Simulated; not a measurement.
**TaSi2Ge3: a trial structure relaxed**

Where does this trial cell of TaSi2Ge3 go when cell and atoms are let free?

Program: an electronic-structure code. Level of theory: DFT PBE, scalar-relativistic, plane waves, PAW. These are calculated values, not measurements.

## (1) The system as given

The structure is hexagonal, space group P6/mmm (No. 191). Conventional cell: a = 3.976 Å, b = 3.976 Å, c = 8.066 Å, α = 90.00°, β = 90.00°, γ = 120.00°. Around Ta (site symmetry 6/mmm) lie 2 Ge at 1.64 Å. Around Si (site symmetry -6m2) lie 3 Ge at 2.30 Å and 3 Si at 2.30 Å. Ge (site symmetry 6mm) is surrounded by 1 Ta at 1.64 Å. Around Ge (site symmetry 6/mmm) lie 6 Si at 2.30 Å and 2 Ge at 2.40 Å.

Structure file:

```
Ta Si Ge
1.0
     3.97567    0.00000    0.00000
    -1.98784    3.44303    0.00000
     0.00000    0.00000    8.06586
Ta Si Ge
1 2 3
Cartesian
  0.0000 0.0000 4.0329
  0.0000 2.2954 0.0000
  1.9878 1.1477 0.0000
  0.0000 0.0000 5.6691
  0.0000 0.0000 2.3968
  0.0000 0.0000 0.0000
```

A structure generator made this guess: random cell by space group and Wyckoff sites (P6/mmm, No. 191). Its size is a rough estimate.

## (2) Probe: one point on a coarse mesh

Input file input.yaml:

```yaml
crystal:
  lattice:
    - [3.97567139, 0.0, 0.0]
    - [-1.98783569, 3.44303242, 0.0]
    - [0.0, 0.0, 8.06585708]
  atoms:
    - { symbol: Ta, position: [0.0, 0.0, 0.5] }
    - { symbol: Si, position: [0.33333333, 0.66666667, 0.0] }
    - { symbol: Si, position: [0.66666667, 0.33333333, 0.0] }
    - { symbol: Ge, position: [0.0, 0.0, 0.70284541] }
    - { symbol: Ge, position: [0.0, 0.0, 0.29715459] }
    - { symbol: Ge, position: [0.0, 0.0, 0.0] }
basis:
  ecutwfc: 420
kpoints:
  mp_grid: { grid: [6, 6, 2] }
hamiltonian:
  xc: pbe
scf:
  occupations: { method: gaussian, width: 0.1 }
  lower_state_search: "off"
output:
  forces: true
  stress: true
  eigenvalues: true
```

The run is started by

```sh
$ dft run input.yaml --threads 1 --pin off --max-ram 2560MiB --backend cpu --events-out ev --progress --plain --runs-dir out
```

What it wrote (excerpt; [...] marks lines left out):

```text
Warning: RAYON_NUM_THREADS=1 ignored (pool sized by the plan → 1); use --threads N
[...]
Pseudopotentials: kind: paw
Pseudopotential: Ta, paw, valence charge 13, recommended cutoff 420 eV (normal), Ta.paw
Pseudopotential: Si, paw, valence charge 4, recommended cutoff 420 eV (normal), Si.paw
Pseudopotential: Ge, paw, valence charge 14, recommended cutoff 420 eV (normal), Ge.paw
Functional definition: PBE
[...]
Crystal: 6 atoms, lattice volume = 110.408 Å³
Basis set: ecut = 420 eV, 2163 PW (Γ), exchange–correlation on 54×54×108 points (8 copies of the dense FFT grid, shifted against one another)
Bands: 38, of which v1, the nominal top of the filled ones, is band 32 counted from 1 (31 counted from 0)
[...]
SCF converged after 9 iterations
Free energy (F): -24053.238095 eV
[...]
E sigma→0 (E₀):  -24053.224942 eV
Entropy (-TS):   -0.026307 eV (-4.385 meV/atom)
Fermi energy:    11.026432 eV
[...]
--- Forces (eV/Å), atoms counted from 1 ---
  atom   1  Ta     0.00000000     0.00000000     0.00000000
  atom   2  Si     0.00000000    -0.00000000     0.00000000
  atom   3  Si    -0.00000000     0.00000000     0.00000000
  atom   4  Ge     0.00000000     0.00000000    49.74423664
  atom   5  Ge     0.00000000     0.00000000   -49.74423664
  atom   6  Ge     0.00000000     0.00000000     0.00000000
[...]
--- Stress (GPa, compression-positive) ---
       19.552996      -0.000000       0.000000
       -0.000000      19.552996       0.000000
        0.000000       0.000000     265.669271
  P = ⅓ Tr σ = 101.5918 GPa (1015.918 kbar)
--- Band table (eV; the first three rows and the last of 14) ---
[...]
```

Run time: 3.8 s. Hardware: 1 thread of Arm Neoverse V2, shared host; peak memory 0.38 GiB.

Read-out: pressure 101.6 GPa, largest force 49.74 eV/Å, gap on this mesh none (metal). A guess like this is first relaxed loosely on the coarse mesh.

(Part 1 of 4 ends here.)
